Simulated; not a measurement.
# SiHSCl₃: geometry optimisation

The task: find the minimum of SiHSCl₃ nearest to the start.

Method: RKS CAM-B3LYP-D4/def2-SVP; program: unnamed code.

**1. The system as given**

SMILES `S[Si](Cl)(Cl)Cl`, 6 atoms, charge 0, spin multiplicity 1.

Atoms are counted from 1 here; the program's logs count them from 0.

Bond lengths: S1–Si2 2.130 Å, S1–H6 1.364 Å, Si2–Cl3 2.056 Å, Si2–Cl4 2.063 Å, Si2–Cl5 2.063 Å. Angles: Si2–S1–H6 93.0°, S1–Si2–Cl3 105.9°, S1–Si2–Cl4 112.2°, S1–Si2–Cl5 112.2°, Cl3–Si2–Cl4 109.7°, Cl3–Si2–Cl5 109.7°, Cl4–Si2–Cl5 107.1°.

Geometry (Å):

```xyz
6
Cl3HSSi
S    -0.95209    0.59616    1.35652
Si    0.33461   -0.26236   -0.10784
Cl    1.66359   -1.43851    0.93105
Cl   -0.69673   -1.41748   -1.47156
Cl    1.36231    1.17084   -1.17890
H    -1.66959    1.28746    0.42464
```

**2. Relaxation**

input.yaml

```yaml
crystal:
  periodic: [false, false, false]
  atoms:
    - { symbol: S, position_ang: [-0.952089, 0.596162, 1.356517] }
    - { symbol: Si, position_ang: [0.334613, -0.262364, -0.107845] }
    - { symbol: Cl, position_ang: [1.66359, -1.438506, 0.931048] }
    - { symbol: Cl, position_ang: [-0.696731, -1.417484, -1.471558] }
    - { symbol: Cl, position_ang: [1.362306, 1.170836, -1.178904] }
    - { symbol: H, position_ang: [-1.669588, 1.287455, 0.424642] }
basis:
  gaussian: { orbitals: def2-SVP }
hamiltonian:
  xc: { name: CAM-B3LYP }
  dispersion: d4
output:
  forces: true
relax:
  f_tol: 0.003
  max_steps: 120
```

Run with:

```console
$ dft run input.yaml --threads 1 --pin off --max-ram 2560MiB --backend cpu --events-out ev --progress --plain --runs-dir out
```

What it wrote:

```text
Warning: RAYON_NUM_THREADS=1 ignored (pool sized by the plan → 1); use --threads N
The last accepted step is kept in <dir> (removed where the run ends without a failure and the disk answers)
Engine: dft, aarch64-unknown-linux-gnu
Functional definition: CAM-B3LYP
  parameter alpha = 0.19
  parameter beta = 0.46
  parameter omega = 0.33/bohr
  parameter ac = 0.81
  exchange = (1 - alpha - beta)*b88_x + beta*b88_x_sr(omega) + alpha*exact_x + beta*exact_x_lr(omega)
  correlation = (1 - ac)*vwn5_c + ac*lyp_c
916 factors; integrals over basis functions are off by at most 2.3e-4 eV
327 factors; integrals over basis functions are off by at most 7.2e-7 eV
mean field evaluation 1: about -56284.4443 eV, gradient 2.2e1 eV
mean field evaluation 2: about -56284.4784 eV, gradient 2.3e1 eV
mean field evaluation 4: about -56285.8065 eV, gradient 4.5e-1 eV
mean field evaluation 8: about -56285.8069 eV, gradient 2.9e-2 eV
mean field -56285.80689039 eV, -2068.4652513315 hartree, gradient 5.7e-5 eV, S^2 0.000000; 0 other end points of the search recorded, 0 dependent functions left out
the calculation of the forces begins
reference -56285.80700183 eV, -2068.4652554271 hartree; 41, 41 occupied and 54, 54 virtual orbitals, 916 factors
relax step   1: F+E_penalty+E_count = -56286.07342435 eV  Δ(F+E_penalty+E_count) = +0.000e0 eV  max|allowed force component| = 4.980e-1 eV/Å  Δτ_max = 0.0000 Å  (23 SCF iters, accepted)
these checks for a lower state are left out or cut short: starts, cluster_reference, orbital_swaps, neighbouring_geometries, increment
916 factors; integrals over basis functions are off by at most 2.3e-4 eV
327 factors; integrals over basis functions are off by at most 7.2e-7 eV
mean field evaluation 16: about -56285.8191 eV, gradient 8.7e-3 eV
mean field -56285.81841814 eV, -2068.4656749687 hartree, gradient 3.0e-5 eV, S^2 0.000000; 0 other end points of the search recorded, 0 dependent functions left out
the calculation of the forces begins
reference -56285.81852921 eV, -2068.4656790504 hartree; 41, 41 occupied and 54, 54 virtual orbitals, 916 factors
relax step   2: F+E_penalty+E_count = -56286.08636075 eV  Δ(F+E_penalty+E_count) = -1.294e-2 eV  max|allowed force component| = 1.129e-1 eV/Å  Δτ_max = 0.0237 Å  (24 SCF iters, accepted)
these checks for a lower state are left out or cut short: starts, cluster_reference, orbital_swaps, neighbouring_geometries, increment
916 factors; integrals over basis functions are off by at most 2.2e-4 eV
327 factors; integrals over basis functions are off by at most 7.0e-7 eV
mean field -56285.81972796 eV, -2068.4657231037 hartree, gradient 3.2e-5 eV, S^2 0.000000; 0 other end points of the search recorded, 0 dependent functions left out
the calculation of the forces begins
reference -56285.81983884 eV, -2068.4657271783 hartree; 41, 41 occupied and 54, 54 virtual orbitals, 916 factors
relax step   3: F+E_penalty+E_count = -56286.08783227 eV  Δ(F+E_penalty+E_count) = -1.472e-3 eV  max|allowed force component| = 6.063e-2 eV/Å  Δτ_max = 0.0278 Å  (25 SCF iters, accepted)
these checks for a lower state are left out or cut short: starts, cluster_reference, orbital_swaps, neighbouring_geometries, increment
916 factors; integrals over basis functions are off by at most 2.2e-4 eV
327 factors; integrals over basis functions are off by at most 7.1e-7 eV
mean field -56285.82021887 eV, -2068.4657411442 hartree, gradient 1.8e-5 eV, S^2 0.000000; 0 other end points of the search recorded, 0 dependent functions left out
the calculation of the forces begins
reference -56285.82032986 eV, -2068.4657452231 hartree; 41, 41 occupied and 54, 54 virtual orbitals, 916 factors
relax step   4: F+E_penalty+E_count = -56286.08816386 eV  Δ(F+E_penalty+E_count) = -3.316e-4 eV  max|allowed force component| = 2.276e-2 eV/Å  Δτ_max = 0.0089 Å  (21 SCF iters, accepted)
these checks for a lower state are left out or cut short: starts, cluster_reference, orbital_swaps, neighbouring_geometries, increment
916 factors; integrals over basis functions are off by at most 2.2e-4 eV
327 factors; integrals over basis functions are off by at most 7.1e-7 eV
mean field evaluation 32: about -56285.8201 eV, gradient 1.9e-1 eV
mean field -56285.82024259 eV, -2068.4657420158 hartree, gradient 1.8e-5 eV, S^2 0.000000; 0 other end points of the search recorded, 0 dependent functions left out
the calculation of the forces begins
reference -56285.82035359 eV, -2068.4657460952 hartree; 41, 41 occupied and 54, 54 virtual orbitals, 916 factors
relax step   5: F+E_penalty+E_count = -56286.08818037 eV  Δ(F+E_penalty+E_count) = -1.651e-5 eV  max|allowed force component| = 9.722e-3 eV/Å  Δτ_max = 0.0044 Å  (22 SCF iters, accepted)
these checks for a lower state are left out or cut short: starts, cluster_reference, orbital_swaps, neighbouring_geometries, increment
916 factors; integrals over basis functions are off by at most 2.2e-4 eV
327 factors; integrals over basis functions are off by at most 7.1e-7 eV
mean field -56285.82024847 eV, -2068.4657422319 hartree, gradient 2.6e-5 eV, S^2 0.000000; 0 other end points of the search recorded, 0 dependent functions left out
the calculation of the forces begins
reference -56285.82035947 eV, -2068.4657463113 hartree; 41, 41 occupied and 54, 54 virtual orbitals, 916 factors
relax step   6: F+E_penalty+E_count = -56286.08818505 eV  Δ(F+E_penalty+E_count) = -4.675e-6 eV  max|allowed force component| = 6.578e-4 eV/Å  Δτ_max = 0.0006 Å  (18 SCF iters, accepted)
916 factors; integrals over basis functions are off by at most 2.2e-4 eV
327 factors; integrals over basis functions are off by at most 7.1e-7 eV
mean field -56285.82024847 eV, -2068.4657422319 hartree, gradient 2.6e-5 eV, S^2 0.000000; 1 other end points of the search recorded, 0 dependent functions left out
the calculation of the forces begins
reference -56285.82035947 eV, -2068.4657463113 hartree; 41, 41 occupied and 54, 54 virtual orbitals, 916 factors
Total energy: -56286.08829605 eV, -2068.4755927990 hartree
Atom 0 at    -0.945462     0.597376     1.339959 Å, force     0.000304    -0.000191    -0.000201 eV/Å
Atom 1 at     0.334720    -0.261150    -0.106878 Å, force    -0.000437     0.000202     0.000658 eV/Å
Atom 2 at     1.655006    -1.430892     0.917986 Å, force     0.000248    -0.000094    -0.000044 eV/Å
Atom 3 at    -0.689474    -1.407412    -1.457384 Å, force    -0.000103     0.000009    -0.000132 eV/Å
Atom 4 at     1.358242     1.157996    -1.167627 Å, force     0.000071     0.000032    -0.000061 eV/Å
Atom 5 at    -1.670932     1.280181     0.427845 Å, force    -0.000083     0.000042    -0.000220 eV/Å
Dipole moment:    -0.197692     0.161440    -0.031159 e Å
```

It took 35 s on 1 thread of Arm Neoverse V1, shared host; peak memory 0.27 GiB.

Relaxation path:

```tsv
step	energy from step 1 (eV)	largest force component (eV/Å)
1	0.0000	0.4980
2	-0.0129	0.1129
3	-0.0144	0.0606
4	-0.0147	0.0228
5	-0.0148	0.0097
6	-0.0148	0.0007
```

Bond lengths before and after, largest changes first:

```tsv
bond	before (Å)	after (Å)	change (Å)
Si2–Cl4	2.063	2.046	-0.017
Si2–Cl5	2.063	2.046	-0.017
Si2–Cl3	2.056	2.040	-0.016
S1–Si2	2.130	2.114	-0.016
S1–H6	1.364	1.351	-0.013
```

**3. What came out**

| quantity | value |
| --- | --- |
| energy gained | 0.0148 eV |
| root mean square move | 0.015 Å |
| dipole moment | 1.24 D |

Bond lengths: S1–Si2 2.114 Å, S1–H6 1.351 Å, Si2–Cl3 2.040 Å, Si2–Cl4 2.046 Å, Si2–Cl5 2.046 Å. Angles: Si2–S1–H6 93.9°, S1–Si2–Cl3 106.3°, S1–Si2–Cl4 112.1°, S1–Si2–Cl5 112.1°, Cl3–Si2–Cl4 109.5°, Cl3–Si2–Cl5 109.5°, Cl4–Si2–Cl5 107.3°. No frequencies were computed here.
